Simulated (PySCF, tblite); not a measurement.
# C2H9AsGeS2: geometry, infrared bands and NMR shifts

Aim: predict the infrared bands and NMR shifts of C2H9AsGeS2 (`C[S][GeH]([AsH2])[S]C`).

Computed with tblite 0.8.0 and PySCF 2.14.0, with density-fitted response routines of our own, on a single molecule in the gas phase. Atoms are numbered from 0 throughout.

### 1 Starting geometry

15 atoms, charge 0, multiplicity 1; geometry from: force field or distance geometry start.

Bonds of the start (Å): C0–S1 1.83, S1–Ge2 2.23, Ge2–As3 2.42, Ge2–S4 2.24, S4–C5 1.83, C0–H6 1.11, C0–H7 1.10, C0–H8 1.11, Ge2–H9 1.54, As3–H10 1.57, As3–H11 1.55, C5–H12 1.11, C5–H13 1.11, C5–H14 1.10.

### 2 Relaxing the molecule with GFN2-xTB

What the job is given:

```
{"job": {"kind": "relax", "xc": "GFN2-xTB", "basis": "xTB"}, "charge": 0, "multiplicity": 1}
C      2.030800    -1.596300    -0.032300
S      1.273200    -0.450900    -1.248100
Ge     0.314500     0.797400     0.325500
As    -0.760800     2.690700    -0.723800
S     -1.196100    -0.386200     1.474300
C     -2.167200    -0.840800    -0.006800
H      2.689400    -1.033200     0.655700
H      2.628600    -2.347900    -0.569100
H      1.233000    -2.114400     0.546400
H      1.384300     1.320300     1.305300
H     -0.933600     3.408600     0.656600
H      0.610700     3.371700    -0.991700
H     -2.538900     0.071900    -0.507400
H     -1.536700    -1.440900    -0.702800
H     -3.035700    -1.442100     0.314200
```

Run with:

```console
$ OMP_NUM_THREADS=1 python probes_run.py task.json out
```

This one command runs all jobs of the session in turn.

The program printed:

```text
step      E/eV     max force
  0    -536.18544    0.848
  1    -536.25431    0.651
  2    -536.31178    0.454
  3    -536.32503    0.452
  4    -536.35036    0.383
  5    -536.35866    0.247
  6    -536.36673    0.142
  7    -536.36889    0.129
  8    -536.37172    0.153
  9    -536.37464    0.157
 10    -536.37768    0.129
 11    -536.37961    0.107
 12    -536.38107    0.124
 13    -536.38268    0.123
 14    -536.38440    0.114
 15    -536.38575    0.086
 16    -536.38672    0.090
 17    -536.38759    0.090
 18    -536.38858    0.081
 19    -536.38963    0.100
 20    -536.39048    0.081
 21    -536.39102    0.062
 22    -536.39135    0.049
 23    -536.39160    0.045
 24    -536.39187    0.054
 25    -536.39221    0.051
 26    -536.39260    0.059
 27    -536.39298    0.044
 28    -536.39333    0.055
 29    -536.39371    0.069
 30    -536.39419    0.059
 31    -536.39468    0.051
 32    -536.39505    0.038
 33    -536.39531    0.049
 34    -536.39558    0.054
 35    -536.39592    0.052
 36    -536.39623    0.040
 37    -536.39643    0.034
 38    -536.39655    0.029
 39    -536.39667    0.036
 40    -536.39687    0.058
 41    -536.39713    0.068
 42    -536.39738    0.054
 43    -536.39754    0.028
 44    -536.39763    0.026
 45    -536.39770    0.023
 46    -536.39779    0.029
 47    -536.39790    0.029
 48    -536.39803    0.026
 49    -536.39815    0.024
 50    -536.39828    0.030
 51    -536.39843    0.034
 52    -536.39861    0.040
 53    -536.39879    0.033
 54    -536.39890    0.026
 55    -536.39897    0.020
 56    -536.39904    0.020
 57    -536.39912    0.021
 58    -536.39919    0.020
 59    -536.39923    0.016
 60    -536.39926    0.017
 61    -536.39932    0.022
 62    -536.39943    0.035
 63    -536.39961    0.052
 64    -536.39985    0.056
 65    -536.40003    0.039
 66    -536.40012    0.017
 67    -536.40016    0.014
 68    -536.40019    0.016
 69    -536.40024    0.017
 70    -536.40029    0.023
 71    -536.40037    0.029
 72    -536.40047    0.028
 73    -536.40059    0.025
 74    -536.40071    0.026
 75    -536.40082    0.028
 76    -536.40092    0.024
 77    -536.40101    0.022
 78    -536.40107    0.020
 79    -536.40113    0.019
 80    -536.40119    0.018
 81    -536.40126    0.018
 82    -536.40131    0.015
 83    -536.40134    0.012
 84    -536.40137    0.013
 85    -536.40142    0.019
 86    -536.40147    0.020
 87    -536.40150    0.018
 88    -536.40153    0.017
 89    -536.40156    0.017
 90    -536.40160    0.022
 91    -536.40164    0.020
 92    -536.40167    0.018
 93    -536.40170    0.016
 94    -536.40176    0.023
 95    -536.40187    0.037
 96    -536.40204    0.044
 97    -536.40223    0.035
 98    -536.40237    0.022
 99    -536.40242    0.049
100    -536.40251    0.032
101    -536.40259    0.026
102    -536.40279    0.035
103    -536.40286    0.016
104    -536.40292    0.016
105    -536.40298    0.022
106    -536.40302    0.013
107    -536.40306    0.016
108    -536.40309    0.013
109    -536.40310    0.007
```

Step by step: (not every step is listed)

| step | energy from step 0 (eV) | largest force (eV/Å) |
| --- | --- | --- |
| 0 | 0.0000 | 0.8481 |
| 1 | -0.0689 | 0.6507 |
| 2 | -0.1263 | 0.4537 |
| 3 | -0.1396 | 0.4522 |
| 4 | -0.1649 | 0.3834 |
| 5 | -0.1732 | 0.2469 |
| 6 | -0.1813 | 0.1421 |
| 7 | -0.1834 | 0.1286 |
| 8 | -0.1863 | 0.1531 |
| 17 | -0.2022 | 0.0901 |
| 26 | -0.2072 | 0.0586 |
| 35 | -0.2105 | 0.0519 |
| 44 | -0.2122 | 0.0260 |
| 53 | -0.2133 | 0.0328 |
| 62 | -0.2140 | 0.0350 |
| 71 | -0.2149 | 0.0291 |
| 80 | -0.2158 | 0.0178 |
| 89 | -0.2161 | 0.0168 |
| 98 | -0.2169 | 0.0225 |
| 104 | -0.2175 | 0.0155 |
| 105 | -0.2175 | 0.0223 |
| 106 | -0.2176 | 0.0133 |
| 107 | -0.2176 | 0.0163 |
| 108 | -0.2177 | 0.0132 |
| 109 | -0.2177 | 0.0073 |

Distances of close pairs at the start and the end, largest changes first:

| bond | before (Å) | after (Å) | change (Å) |
| --- | --- | --- | --- |
| As3–H10 | 1.565 | 1.504 | -0.062 |
| As3–H11 | 1.555 | 1.496 | -0.059 |
| S1–Ge2 | 2.226 | 2.253 | +0.027 |
| C0–H8 | 1.113 | 1.087 | -0.027 |
| C5–H13 | 1.114 | 1.088 | -0.027 |
| Ge2–As3 | 2.417 | 2.440 | +0.023 |
| C0–H6 | 1.106 | 1.086 | -0.020 |
| C5–H14 | 1.104 | 1.085 | -0.019 |

The final coordinates are the input of the step that follows.

### 3 Harmonic vibrations with GFN2-xTB

What the job is given:

```
{"job": {"kind": "ir", "xc": "GFN2-xTB", "basis": "xTB"}, "charge": 0, "multiplicity": 1}
C      2.220309    -1.650720     0.016602
S      1.595956    -0.377626    -1.125729
Ge     0.329837     0.816016     0.304645
As    -0.830442     2.623159    -0.853578
S     -1.088065    -0.592329     1.342406
C     -2.328357    -0.718810     0.010391
H      2.895227    -1.196051     0.735870
H      2.752148    -2.374170    -0.592069
H      1.387480    -2.128923     0.525462
H      1.281094     1.201476     1.473021
H     -0.975767     3.353576     0.452993
H      0.478409     3.308994    -1.084650
H     -2.838022     0.237179    -0.107319
H     -1.846740    -1.013873    -0.919383
H     -3.037481    -1.479908     0.317391
```

The program printed:

```text
mode    cm-1     km/mol
  1      18.5      3.30
  2      46.3      1.96
  3      51.1      1.07
  4      69.3      0.96
  5      79.2      6.05
  6      94.7      2.92
  7     105.5      6.68
  8     135.4      4.10
  9     171.8      2.52
 10     195.8      5.50
 11     237.3      0.52
 12     355.2     22.50
 13     359.1     56.77
 14     559.9    143.62
 15     609.3     84.83
 16     620.1    124.29
 17     628.1    193.30
 18     713.8      3.41
 19     717.4      7.12
 20     945.8      0.32
 21     951.6      3.24
 22     952.1      4.51
 23     955.0      7.02
 24     999.3    115.06
 25    1317.7      0.49
 26    1321.0      0.53
 27    1436.9      8.66
 28    1444.2      5.78
 29    1450.3      6.65
 30    1453.5      8.88
 31    1622.3    479.53
 32    1901.2    584.81
 33    1955.0    471.12
 34    2969.5     16.11
 35    2998.0      5.82
 36    3012.3      3.81
 37    3023.6      5.53
 38    3055.8      3.61
 39    3058.2      1.96
```

Hardware: 1 thread of Arm Neoverse V1, shared host.

The strongest bands and the atoms that carry them (share of the mass-weighted mode):

| cm⁻¹ | km/mol | atoms |
| --- | --- | --- |
| 560 | 143.6 | H9 67 %, H10 14 %, H11 13 % |
| 609 | 84.8 | H9 46 %, H11 39 %, H10 13 % |
| 620 | 124.3 | H9 53 %, H11 38 % |
| 628 | 193.3 | H10 65 %, H9 24 % |
| 999 | 115.1 | H10 49 %, H11 49 % |
| 1622 | 479.5 | H9 99 % |
| 1901 | 584.8 | H10 98 % |
| 1955 | 471.1 | H11 98 % |

### 4 Nuclear shieldings: PBE0/pcSseg-1

The job, as its differences from that of step 3:

```diff
@@ -1,2 +1,2 @@
-{"job": {"kind": "ir", "xc": "GFN2-xTB", "basis": "xTB"}, "charge": 0, "multiplicity": 1}
+{"job": {"kind": "nmr", "xc": "PBE0", "basis": "pcSseg-1"}, "charge": 0, "multiplicity": 1}
 C      2.220309    -1.650720     0.016602
```

With the program's defaults for keys left out, this is: GIAO PBE0/pcSseg-1 NMR shielding, non-relativistic, gas phase.

The program printed:

```text
coarse grid: 59992 points
cycle   1  E = -5189.4448595697  dE = -1.221e+00  |g| = 1.130e+00  |ddm| = 3.677e+00
cycle   2  E = -5189.3875454406  dE =  5.731e-02  |g| = 1.127e+00  |ddm| = 1.374e+00
cycle   3  E = -5189.5259539381  dE = -1.384e-01  |g| = 2.024e-01  |ddm| = 1.034e+00
cycle   4  E = -5189.5341367289  dE = -8.183e-03  |g| = 5.584e-02  |ddm| = 2.747e-01
cycle   5  E = -5189.5348214137  dE = -6.847e-04  |g| = 8.096e-03  |ddm| = 6.912e-02
cycle   6  E = -5189.5348343888  dE = -1.298e-05  |g| = 2.576e-03  |ddm| = 1.331e-02
cycle   7  E = -5189.5348359856  dE = -1.597e-06  |g| = 5.343e-04  |ddm| = 3.686e-03
final grid: 120368 points
cycle   8  E = -5189.5347472052  dE = -5.032e-08  |g| = 5.938e-04  |ddm| = 2.361e-03
cycle   9  E = -5189.5347470989  dE =  1.063e-07  |g| = 8.745e-04  |ddm| = 1.934e-03
cycle  10  E = -5189.5347473189  dE = -2.199e-07  |g| = 1.110e-04  |ddm| = 1.098e-03
cycle  11  E = -5189.5347473200  dE = -1.100e-09  |g| = 9.307e-06  |ddm| = 7.115e-05
cycle  12  E = -5189.5347473200  dE = -9.095e-12  |g| = 2.067e-06  |ddm| = 1.258e-05
converged SCF energy = -5189.5347473200

GIAO shielding tensors (ppm)
atom      isotropic    diamagn.    paramagn.     s11        s22        s33       span
  0 C      170.080     250.983     -80.903    157.679    161.863    190.698     33.019
  1 S      626.588    1058.500    -431.913    508.301    578.932    792.529    284.229
  2 Ge    1241.838    2758.385   -1516.547   1032.592   1318.100   1374.822    342.230
  3 As    1948.544    2876.527    -927.984   1773.284   2000.945   2071.402    298.119
  4 S      643.414    1058.502    -415.088    534.119    612.369    783.755    249.636
  5 C      171.786     250.873     -79.087    160.524    167.104    187.730     27.206
  6 H       29.736      29.922      -0.185     23.995     26.994     38.220     14.225
  7 H       29.643      28.716       0.927     23.638     26.030     39.262     15.624
  8 H       29.091      30.819      -1.728     21.848     30.312     35.113     13.265
  9 H       25.197      29.767      -4.571     19.077     19.905     36.608     17.531
 10 H       29.501      28.942       0.559     21.364     24.569     42.569     21.206
 11 H       29.553      28.996       0.557     21.082     25.221     42.355     21.273
 12 H       29.480      30.201      -0.721     22.819     29.249     36.374     13.555
 13 H       29.346      30.826      -1.480     23.515     28.861     35.662     12.147
 14 H       29.688      28.770       0.918     23.550     26.220     39.295     15.746
```

Wall time 41 s (1 thread of Arm Neoverse V1, shared host); peak memory 0.87 GiB.

Shifts follow as δ = σ(reference) − σ, with reference shieldings (ppm) from runs at the same level and on the same kind of geometry: ¹H TMS 31.72, ¹³C TMS 186.9, ³³S CS2 504, ⁷³Ge GeMe4 1331, ⁷⁵As AsH3 1989. The references are single molecules in the gas phase. Shifts against hydride references such as AlH4− lie on their own scale. Atoms listed in one row are averaged.

| atoms | environment | σ (ppm) | δ (ppm) |
| --- | --- | --- | --- |
| C0, C5 | methyl carbon bonded to S | 170.9 | 16.0 |
| H9 | hydrogen on a germanium bonded to As, 2 S | 25.20 | 6.52 |
| H6, H7, H8, H12, H13, H14 | hydrogen on a methyl carbon bonded to S | 29.50 | 2.22 |
| H10, H11 | hydrogen on an arsenic bonded to Ge | 29.53 | 2.19 |
| S1, S4 | sulfur bonded to C, Ge | 635 | -131 |
| Ge2 | germanium bonded to As, 2 S, H | 1242 | 89 |
| As3 | arsenic bonded to Ge, 2 H | 1949 | 40 |

Charges from the same density, by scheme (e):

| atoms | Mulliken | IAO | Hirshfeld | ESP fit |
| --- | --- | --- | --- | --- |
| C0, C5 | -0.38 | -0.50 | -0.12 | -0.32 |
| S1, S4 | -0.22 | -0.16 | -0.11 | -0.22 |
| Ge2 | 0.24 | 0.43 | 0.25 | 0.24 |
| As3 | -0.21 | 0.00 | 0.08 | -0.08 |

Mayer bond orders: C0–S1 0.98, S1–Ge2 1.01, Ge2–As3 0.98, Ge2–S4 1.01, S4–C5 0.97.

### 5 Results

```
                                                               quantity                  value
                              strongest single infrared mode (GFN2-xTB)  1901 cm⁻¹, 585 km/mol
                                           zero-point energy (GFN2-xTB)          60.9 kcal/mol
¹³C shifts against TMS (PBE0/pcSseg-1, means over atoms taken as alike)               16.0 ppm
 ¹H shifts against TMS (PBE0/pcSseg-1, means over atoms taken as alike)   6.52, 2.22, 2.19 ppm
³³S shifts against CS2 (PBE0/pcSseg-1, means over atoms taken as alike)               -131 ppm
                              ⁷³Ge shifts against GeMe4 (PBE0/pcSseg-1)                 89 ppm
                               ⁷⁵As shifts against AsH3 (PBE0/pcSseg-1)                 40 ppm
```

Relaxing lowered the energy by 0.218 eV in 109 steps; the close pair that moved most is As3–H10, from 1.565 to 1.504 Å. All 39 modes are real, so the xTB geometry is a minimum. The strongest single mode, at 1901 cm⁻¹, moves mainly H10. Unscaled tight-binding wavenumbers are off by several per cent, some by more. Its intensities can rank the bands wrongly. At PBE0/pcSseg-1: Shielding is most anisotropic at Ge2 (span 342 ppm, paramagnetic term -1517 ppm). Spin-orbit coupling is left out, which matters for shieldings and couplings at and beside the heavy atoms.
